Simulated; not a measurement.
# IrRu2: further runs on a relaxed guess

Aim: for this structure of IrRu2, compute bands, density of states and charges, tighten the relaxation and test it by its phonons.

Program: an electronic-structure code. Level of theory: DFT PBE, scalar-relativistic, plane waves, PAW. These are calculated values, not measurements.

1 further run of the same task is left out (set aside as unsound or not needed).

## (1) The structure to begin with

Symmetry: P-3m1, No. 164, trigonal system. Conventional cell: a = 2.730 Å, b = 2.730 Å, c = 13.027 Å, α = 90.00°, β = 90.00°, γ = 120.00°. Ru (site symmetry 3m) is surrounded by 12 Ru at 2.65 to 2.73 Å. Around Ru (site symmetry 3m) lie 9 Ru at 2.65 to 2.73 Å and 3 Ir at 2.69 Å. Around Ir (site symmetry 3m) lie 3 Ru at 2.69 Å and 9 Ir at 2.73 to 2.77 Å.

As a file:

```cif
data_structure
_symmetry_space_group_name_H-M 'P 1'
_symmetry_Int_Tables_number 1
_cell_length_a 2.7304
_cell_length_b 2.7304
_cell_length_c 13.0269
_cell_angle_alpha 90.000
_cell_angle_beta 90.000
_cell_angle_gamma 120.000
_cell_volume 84.11
loop_
_atom_site_label
_atom_site_type_symbol
_atom_site_fract_x
_atom_site_fract_y
_atom_site_fract_z
_atom_site_occupancy
Ru1 Ru 0.33333 0.66667 0.91756 1
Ru2 Ru 0.33333 0.66667 0.24576 1
Ru3 Ru 0.66667 0.33333 0.08244 1
Ru4 Ru 0.66667 0.33333 0.75424 1
Ir1 Ir 0.33333 0.66667 0.58730 1
Ir2 Ir 0.66667 0.33333 0.41270 1
```

The cell was relaxed beforehand at this level, from a generated guess; it is a trial structure. At a tolerance of 0.05 Å it has space group P-3m1 (No. 164); it has 14.02 Å³/atom, an uncorrected energy of -0.01 eV/atom over the elements.

## (2) Bands, states and charges

Input file input.yaml:

```yaml
crystal:
  lattice:
    - [2.7304350849, 0.0, 0.0]
    - [-1.3652175424, 2.3646261469, 0.0]
    - [0.0, 0.0, 13.026853154]
  atoms:
    - { symbol: Ru, position: [0.3333333333, 0.6666666667, 0.9175624865] }
    - { symbol: Ru, position: [0.3333333333, 0.6666666667, 0.2457604222] }
    - { symbol: Ru, position: [0.6666666667, 0.3333333333, 0.0824375135] }
    - { symbol: Ru, position: [0.6666666667, 0.3333333333, 0.7542395778] }
    - { symbol: Ir, position: [0.3333333333, 0.6666666667, 0.5872951319] }
    - { symbol: Ir, position: [0.6666666667, 0.3333333333, 0.4127048681] }
basis:
  ecutwfc: 420
kpoints:
  mp_grid: { grid: [18, 18, 4] }
  band_path:
    path:
      - [[0.0, 0.0, 0.0], [0.5, 0.0, 0.0], [0.33333333, 0.33333333, 0.0], [0.0, 0.0, 0.0], [0.0, 0.0, 0.5], [0.5, 0.0, 0.5], [0.33333333, 0.33333333, 0.5], [0.0, 0.0, 0.5]]
      - [[0.5, 0.0, 0.5], [0.5, 0.0, 0.0]]
      - [[0.33333333, 0.33333333, 0.5], [0.33333333, 0.33333333, 0.0]]
    npoints: 14
hamiltonian:
  xc: pbe
scf:
  occupations: { method: gaussian, width: 0.1 }
  n_extra_bands: 15
output:
  forces: true
  stress: true
  eigenvalues: true
  populations: true
  dos: { projected: true, de: 0.02, nscf_kmesh: { grid: [22, 22, 5] } }
  bader: true
  write_density: true
  write_potential: true
  elf: true
  volumetric_format: npy
```

Run with:

```bash
> dft run input.yaml --threads 1 --pin off --max-ram 2560MiB --backend cpu --events-out ev --progress --plain --runs-dir out
```

Log:

```text
Warning: RAYON_NUM_THREADS=1 ignored (pool sized by the plan → 1); use --threads N
scf.n_extra_bands = 15 over 49 filled bands (N_el = 98.0): the run solves 64 bands
Engine: dft, x86_64-unknown-linux-gnu
Pseudopotentials: kind: paw
Pseudopotential: Ru, paw, valence charge 16, recommended cutoff 420 eV (normal), Ru.paw
Pseudopotential: Ir, paw, valence charge 17, recommended cutoff 420 eV (normal), Ir.paw
Functional definition: PBE
  parameter kappa = 0.804
  parameter beta = 0.06672455060314922
  exchange = pbe_x(kappa = kappa, mu = beta*pi^2/3)
  correlation = pbe_c(beta = beta)
Crystal: 6 atoms, lattice volume = 84.107 Å³
Basis set: ecut = 420 eV, 1657 PW (Γ), exchange–correlation on 40×40×180 points (8 copies of the dense FFT grid, shifted against one another)
Bands: 64, of which v1, the nominal top of the filled ones, is band 49 counted from 1 (48 counted from 0)
Symmetry: 12 space group operations
Space group: P-3m1 (ITA 164), of the structure as read, at distance tolerance 4.4e-5 Å
k-points: 138 of 1296
Non-local potential: Ru, projectors of the file, l = 0: 3, l = 1: 2, l = 2: 2, l = 3: 1
Non-local potential: Ir, projectors of the file, l = 0: 3, l = 1: 2, l = 2: 2, l = 3: 1
PAW form: soft (Blöchl's): semilocal exchange-correlation on the pseudo side does not see the compensation charge
PAW one-centre angular grid: Ru, 590 points (default); XC on 64 Gauss nodes
PAW one-centre angular grid: Ir, 590 points (default); XC on 64 Gauss nodes
Initial density: superposition of atomic densities (neutral atoms: chi_scale 0, normalization atom), corrected by the library's trained network
Initial wavefunctions: pseudopotential atomic-orbital guess
Functional: x = pbe(κ = 0.804, μ = 0.2195149727645171), c = pbe(β = 0.06672455060314922)
SCF iter   1: F=—  HF=-47385.471917 eV  |F-HF|=—  |Δ(HF+E_count)|=         —  Δρ=1.06e-2  dr2=8.17e-1  ethr=1.77e-3  ⟨swp⟩=5.5  Hψ=29193  notcnv=0  defer=178
preconditioner: auto → Kerker (q_TF=auto, 2.799 Å⁻¹)  [metal: Δε(μ)=0.004 eV  Ē_g=8.129 eV  σ=0.100 eV  W_gap=0.02  n_scr=28 (ndim 8)  ℏωp=28.6 eV  f_vac=0.000  D(μ)=4.69/eV (n_scr^D=54)]
SCF iter   2: F=—  HF=-47385.473485 eV  |F-HF|=—  |Δ(HF+E_count)|=   1.57e-3  Δρ=6.07e-3  dr2=3.35e-1  ethr=8.34e-4  ⟨swp⟩=1.0  Hψ=10212  notcnv=0  defer=225
SCF iter   3: F=—  HF=-47385.471124 eV  |F-HF|=—  |Δ(HF+E_count)|=   2.36e-3  Δρ=8.41e-4  dr2=1.05e-2  ethr=3.42e-4  ⟨swp⟩=1.0  Hψ=7946  notcnv=0  defer=225
SCF iter   4: F=—  HF=-47385.470638 eV  |F-HF|=—  |Δ(HF+E_count)|=   4.86e-4  Δρ=3.04e-4  dr2=1.09e-3  ethr=1.08e-5  ⟨swp⟩=1.0  Hψ=7952  notcnv=0  defer=225
SCF iter   5: F=—  HF=-47385.470618 eV  |F-HF|=—  |Δ(HF+E_count)|=   2.01e-5  Δρ=1.13e-4  dr2=1.05e-5  ethr=1.11e-6  ⟨swp⟩=1.1  Hψ=7956  notcnv=0  defer=225
SCF iter   6: F=—  HF=-47385.470610 eV  |F-HF|=—  |Δ(HF+E_count)|=   8.37e-6  Δρ=2.84e-5  dr2=9.36e-7  ethr=1.07e-8  ⟨swp⟩=2.0  Hψ=14487  notcnv=0  defer=225
SCF iter   7: F=-47385.470610 eV  HF=-47385.470610 eV  |F-HF|=1.49e-8  |Δ(HF+E_count)|=   3.05e-8  Δρ=6.53e-6  dr2=3.99e-8  ethr=1.02e-10  ⟨swp⟩=12.7  Hψ=54913  notcnv=0
SCF 1 converged in 7 iterations: F = -47385.470610 eV  dr2 = 3.99e-8
NSCF: frozen V_eff on 129 k-points
NSCF: frozen V_eff on 236 k-points
SCF converged after 7 iterations
Free energy (F): -47385.470610 eV
Harris-Foulkes:  -47385.470610 eV  (|F-HF|=1.49e-8)
Internal energy: -47385.446438 eV  (E = F + TS)
E sigma→0 (E₀):  -47385.458524 eV
Entropy (-TS):   -0.024172 eV (-4.029 meV/atom)
Fermi energy:    23.865334 eV
--- Per-component energies (eV) ---
  E_band       = -425.305468
  E_kinetic    = 3299.350819
  E_local      = -7280.519296  (includes V_loc(G=0)·N_el)
  E_nonlocal   = 1516.664941
  E_hartree    = 2472.521506
  E_xc         = -1297.575436
  E_vxc        = -1556.378567  (∫ρ·V_xc dr)
  E_paw        = -32289.131154  (= ΣΔE_a)
  E_vpaw       = -1349.462928  (= ΣTr[D̂ρ^β])
  E_aug_tail   = -0.000639  (compensation charges beyond the density's cutoff)
  E_ewald      = -13806.757179
  E_smearing   = -0.024172  (= −TS)
  E_closure    = -0.000000  (closes the sum)
  Σ components = -47385.470610   (vs F -47385.470610, Δ=0.00e0)
--- Forces (eV/Å), atoms counted from 1 ---
  atom   1  Ru    -0.00000000     0.00000000     0.00290353
  atom   2  Ru    -0.00000000     0.00000000     0.00278684
  atom   3  Ru     0.00000000    -0.00000000    -0.00290353
  atom   4  Ru     0.00000000    -0.00000000    -0.00278684
  atom   5  Ir    -0.00000000     0.00000000     0.00081489
  atom   6  Ir     0.00000000    -0.00000000    -0.00081489
  max |Σ_I F_I| component: 2.31e-17 eV/Å
--- Stress (GPa, compression-positive) ---
        0.003147       0.000000       0.000000
        0.000000       0.003147       0.000000
        0.000000       0.000000      -0.008282
  P = ⅓ Tr σ = -0.0007 GPa (-0.007 kbar)
--- Band table (eV; the first three rows and the last of 138) ---
  k-point 0: bands = ["-68.9683", "-68.9431", "-49.3546", "-49.3376", "-49.2428", "-49.1638", "-26.0140", "-25.6866", "-25.5639", "-25.5639", "-25.5200", "-25.5200", "-19.7328", "-19.5097", "-19.1463", "-18.9398", "-18.9398", "-18.9268", "-18.9268", "-18.8398", "-18.8398", "-18.8276", "-18.7705", "-18.7705", "13.8092", "15.4646", "16.4053", "17.0526", "17.7125", "17.8112", "19.9097", "20.1415", "20.1415", "20.3582", "20.3582", "20.6567", "20.9889", "20.9889", "21.0865", "21.0865", "21.2316", "21.2316", "21.3270", "21.6600", "21.7177", "21.7177", "21.8500", "22.0636", "22.0636", "23.1991", "23.1991", "23.2738", "23.2738", "24.3223", "24.3223", "24.5656", "24.6238", "24.6238", "24.8553", "24.8553", "32.6393", "36.8068", "37.0946", "37.4991"]
  k-point 1: bands = ["-68.9683", "-68.9431", "-49.3546", "-49.3376", "-49.2428", "-49.1638", "-26.0140", "-25.6866", "-25.5639", "-25.5639", "-25.5200", "-25.5200", "-19.7326", "-19.5101", "-19.1460", "-18.9398", "-18.9398", "-18.9268", "-18.9268", "-18.8398", "-18.8398", "-18.8277", "-18.7705", "-18.7705", "13.8157", "15.4223", "16.4129", "17.1465", "17.6881", "17.7998", "19.9064", "20.1446", "20.1446", "20.3592", "20.3592", "20.6053", "20.9754", "20.9754", "21.0531", "21.0531", "21.1865", "21.2692", "21.2692", "21.3272", "21.7009", "21.7009", "22.1694", "22.1694", "22.5661", "22.8466", "22.8466", "23.6203", "23.6203", "24.2281", "24.2281", "24.3049", "24.6289", "24.6289", "24.8665", "24.8665", "32.9468", "35.7224", "37.3224", "37.4458"]
  k-point 2: bands = ["-68.9683", "-68.9431", "-49.3546", "-49.3376", "-49.2428", "-49.1638", "-26.0140", "-25.6866", "-25.5639", "-25.5639", "-25.5200", "-25.5200", "-19.7325", "-19.5105", "-19.1457", "-18.9398", "-18.9398", "-18.9268", "-18.9268", "-18.8398", "-18.8398", "-18.8278", "-18.7705", "-18.7705", "13.8223", "15.3827", "16.4188", "17.2557", "17.6537", "17.7826", "19.9067", "20.1479", "20.1479", "20.3601", "20.3601", "20.5154", "20.9762", "20.9762", "21.0097", "21.0097", "21.0473", "21.3072", "21.3072", "21.3154", "21.6808", "21.6808", "22.3585", "22.3585", "22.5731", "22.5731", "23.1698", "23.8698", "23.8935", "23.8935", "24.0454", "24.0454", "24.6335", "24.6335", "24.8762", "24.8762", "33.4013", "34.9332", "37.4194", "37.5100"]
  k-point 137: bands = ["-68.9101", "-68.9101", "-49.2140", "-49.2140", "-49.1226", "-49.1226", "-25.9839", "-25.9801", "-25.9801", "-25.8920", "-25.7226", "-25.7226", "-19.5372", "-19.5372", "-19.4759", "-19.4242", "-19.4236", "-19.4236", "-19.2903", "-19.1679", "-19.1606", "-19.1606", "-18.9630", "-18.9630", "17.8189", "18.2906", "18.2906", "18.3377", "18.8066", "18.8066", "19.0564", "19.2712", "19.3327", "19.3327", "19.7162", "20.0406", "20.3560", "20.3560", "20.6286", "20.6286", "21.0425", "21.0425", "21.5926", "22.2622", "22.5183", "22.6674", "24.0165", "24.2173", "24.2173", "24.5071", "24.7127", "24.7127", "24.8721", "24.8721", "29.2371", "29.2371", "30.8233", "30.8233", "30.9266", "31.2533", "31.7040", "31.7040", "33.8311", "33.8311"]
--- Löwdin populations: 6 sites ---
  site symbol       q [e]
     0     Ru     15.9035
     1     Ru     15.9460
     2     Ru     15.9035
     3     Ru     15.9460
     4     Ir     16.7637
     5     Ir     16.7637
  spilling = 0.007892 (of n_electrons = 98.000000)
--- Bader charges: 6 sites ---
  site symbol  charge [e]  shift [e]
     0     Ru      0.0062     0.0000
     1     Ru      0.1089     0.0002
     2     Ru      0.0063     0.0000
     3     Ru      0.1089     0.0002
     4     Ir     -0.1152     0.0002
     5     Ir     -0.1152     0.0002
  estimated error of the sums over rays = 3.3e-4 e
```

Wall time 3.7 min (1 thread of AMD EPYC (Zen 3), shared host); peak memory 1 GiB.

Site by site:

```
atom  Löwdin electrons  Bader charge (e)  Bader volume (Å³)
 Ru1             15.90             +0.01               13.8
 Ru2             15.95             +0.11               13.4
 Ru3             15.90             +0.01               13.8
 Ru4             15.95             +0.11               13.4
 Ir5             16.76             -0.12               14.8
 Ir6             16.76             -0.12               14.8
```

The Löwdin counts miss 0.77 of the 98 electrons, which the atomic orbitals do not span, so they are no charges.


```
point  band 44  band 45  band 46  band 47  band 48  band 49  band 50  band 51
    Γ    -2.21    -2.15    -2.15    -2.02    -1.80    -1.80    -0.67    -0.67
    M    -0.38    -0.07     0.94     1.06     1.08     1.11     1.30     1.39
    K    -1.58    -1.21    -0.94    -0.65     0.34     0.34     0.85     0.85
    Γ    -2.21    -2.15    -2.15    -2.02    -1.80    -1.80    -0.67    -0.67
    A    -2.55    -2.19    -2.19    -1.51    -1.51    -1.29    -1.29    -0.70
    L    -0.64    -0.08    -0.02     0.75     0.84     1.08     1.26     1.34
    H    -1.60    -1.35    -1.20     0.15     0.35     0.35     0.64     0.85
    A    -2.55    -2.19    -2.19    -1.51    -1.51    -1.29    -1.29    -0.70
    L    -0.64    -0.08    -0.02     0.75     0.84     1.08     1.26     1.34
    M    -0.38    -0.07     0.94     1.06     1.08     1.11     1.30     1.39
    H    -1.60    -1.35    -1.20     0.15     0.35     0.35     0.64     0.85
    K    -1.58    -1.21    -0.94    -0.65     0.34     0.34     0.85     0.85
```

Counts of states by energy window (eV from the Fermi level), total and by projection:

| from | to | total | Ru 5s | Ru 4d | Ir 5d |
| --- | --- | --- | --- | --- | --- |
| -8 | -7 | 1.38 | 0.17 | 0.12 | 0.60 |
| -7 | -6 | 3.61 | 0.49 | 0.73 | 1.98 |
| -6 | -5 | 7.58 | 0.81 | 4.25 | 2.27 |
| -5 | -4 | 7.78 | 0.41 | 4.72 | 2.39 |
| -4 | -3 | 7.67 | 0.26 | 4.53 | 2.60 |
| -3 | -2 | 9.17 | 0.28 | 6.00 | 2.55 |
| -2 | -1 | 7.20 | 0.29 | 4.96 | 1.64 |
| -1 | 0 | 5.10 | 0.14 | 3.17 | 1.56 |
| 0 | 1 | 7.21 | 0.14 | 4.54 | 2.34 |
| 1 | 2 | 6.66 | 0.25 | 5.07 | 1.10 |
| 2 | 3 | 1.63 | 0.37 | 0.60 | 0.24 |
| 3 | 4 | 1.55 | 0.42 | 0.36 | 0.17 |
| 4 | 5 | 1.39 | 0.37 | 0.20 | 0.11 |
| 5 | 6 | 1.38 | 0.32 | 0.13 | 0.07 |

Below -8 eV lie 49 or so more states.

Density in a lattice plane of the grid's cell (edges 2.73 and 13.03 Å, at 0.333 of the third edge), which holds Ru and Ir.

Ten even steps from ' ' (0.29 e/Å³) to '@' (9.90 e/Å³):
```
            
  ..        
            
      ::==::
      **@@**
      ..::..
            
  ..        
            
            
      --**--
      **%%**
        ..  
            
  ..        
            
            
      ++@@++
      ==##==
            
```
Columns run along the first of these edges and rows up along the second, over one cell in 6 and 20 even steps from the bottom left corner. Atoms in the plane (fractional): Ru at (0.67, 0.08), Ru at (0.67, 0.75), Ir at (0.67, 0.41).

ELF in the same plane.

Ten even steps from ' ' (0.21) to '@' (0.68):
```
..::....::..
::==::  ..  
..  ..::....
  ..  **@@**
::..--@@..@@
  ..  ==##==
........  ..
::++--......
..--::......
..  ....  ..
..::::%%@@%%
::::--@@++@@
......--==--
      ::::::
::++--  ..  
      ..::..
........::..
::..::@@++@@
......@@@@%%
..  ..      
```
Columns run along the first of these edges and rows up along the second, over one cell in 6 and 20 even steps from the bottom left corner. Atoms in the plane (fractional): Ru at (0.67, 0.08), Ru at (0.67, 0.75), Ir at (0.67, 0.41).

Both are smooth fields of the valence electrons: close to the nuclei they are not physical.

## (3) Changing settings: xc revpbe, hubbard.sites [{species: Ir, l: d, u_eff: 3.0}], hubbard.double_counting fll, occupations.method tetrahedron_uncorrected, ecutwfc left out, width left out

Input file input.yaml:

```yaml
crystal:
  lattice:
    - [2.7304350849, 0.0, 0.0]
    - [-1.3652175424, 2.3646261469, 0.0]
    - [0.0, 0.0, 13.026853154]
  atoms:
    - { symbol: Ru, position: [0.3333333333, 0.6666666667, 0.9175624865] }
    - { symbol: Ru, position: [0.3333333333, 0.6666666667, 0.2457604222] }
    - { symbol: Ru, position: [0.6666666667, 0.3333333333, 0.0824375135] }
    - { symbol: Ru, position: [0.6666666667, 0.3333333333, 0.7542395778] }
    - { symbol: Ir, position: [0.3333333333, 0.6666666667, 0.5872951319] }
    - { symbol: Ir, position: [0.6666666667, 0.3333333333, 0.4127048681] }
kpoints:
  mp_grid: { grid: [18, 18, 4] }
hamiltonian:
  xc: revpbe
  hubbard: { sites: [{ species: Ir, l: d, u_eff: 3.0 }], double_counting: fll }
scf:
  occupations: { method: tetrahedron_uncorrected }
output:
  forces: true
  eigenvalues: true
  stress: true
```

Run with:

```bash
> dft run input.yaml --threads 1 --pin off --max-ram 2560MiB --backend cpu --events-out ev --progress --plain --runs-dir out
```

Log, cut to the lines that bear on the results:

```text
Warning: RAYON_NUM_THREADS=1 ignored (pool sized by the plan → 1); use --threads N
Ru: projections on atomic orbitals take those of the free atom [Ar 3d10] 4s2 4p6 4d7 5s1, of charge +0.00 (hamiltonian.pseudopotentials.projection_atoms); the dataset's partial waves leave at most 8.1e-6 of an orbital's norm unspanned inside its sphere
Ir: projections on atomic orbitals take those of the free atom [Kr 4d10 4f14] 5s2 5p6 5d7 6s2, of charge +0.00 (hamiltonian.pseudopotentials.projection_atoms); the dataset's partial waves leave at most 8.4e-5 of an orbital's norm unspanned inside its sphere
[...]
[... 3 set-up lines as earlier in the session ...]
Functional definition: revPBE
[...]
Crystal: 6 atoms, lattice volume = 84.107 Å³
[...]
SCF iter  11: F=-47420.248379 eV  HF=-47420.248379 eV  |F-HF|=5.46e-9  |Δ(HF+E_count)|=   3.77e-9  Δρ=1.97e-6  dr2=6.59e-9  ethr=1.02e-10  ⟨swp⟩=6.9  Hψ=25806  notcnv=0
[...]
SCF converged after 11 iterations
Free energy (F): -47420.248379 eV
[...]
E sigma→0 (E₀):  -47420.248379 eV
Entropy (-TS):   -0.000165 eV (-0.028 meV/atom)
Fermi energy:    23.661638 eV
[...]
--- Forces (eV/Å), atoms counted from 1 ---
  atom   1  Ru    -0.00000000     0.00000000    -0.00965903
  atom   2  Ru    -0.00000000     0.00000000    -0.02960176
  atom   3  Ru     0.00000000    -0.00000000     0.00965903
  atom   4  Ru     0.00000000    -0.00000000     0.02960176
  atom   5  Ir    -0.00000000     0.00000000     0.04397898
  atom   6  Ir     0.00000000    -0.00000000    -0.04397898
[...]
--- Stress (GPa, compression-positive) ---
        3.262418       0.000000       0.000000
        0.000000       3.262418       0.000000
        0.000000       0.000000       2.879322
  P = ⅓ Tr σ = 3.1347 GPa (31.347 kbar)
--- Band table (eV; the first three rows and the last of 138) ---
[...]
Occupation matrices written to <dir>
```

Run time: 79 s. Hardware: 1 thread of AMD EPYC (Zen 3), shared host; peak memory 1.1 GiB.

```
    run     ending   energy change  pressure (GPa)  gap (eV)  force (eV/Å)  cycles     time
 step 2  converged               -             0.0      0.00          0.00       7  3.7 min
variant  converged  not comparable             3.1      0.00          0.04      11     79 s
```

Total energies don't compare across a change of functional; the pressure goes from 0.0 to 3.1 GPa and the largest force goes from 0.00 to 0.04 eV/Å. The Hubbard U and smearing changed too.

(Continued in part 2 of 2.)
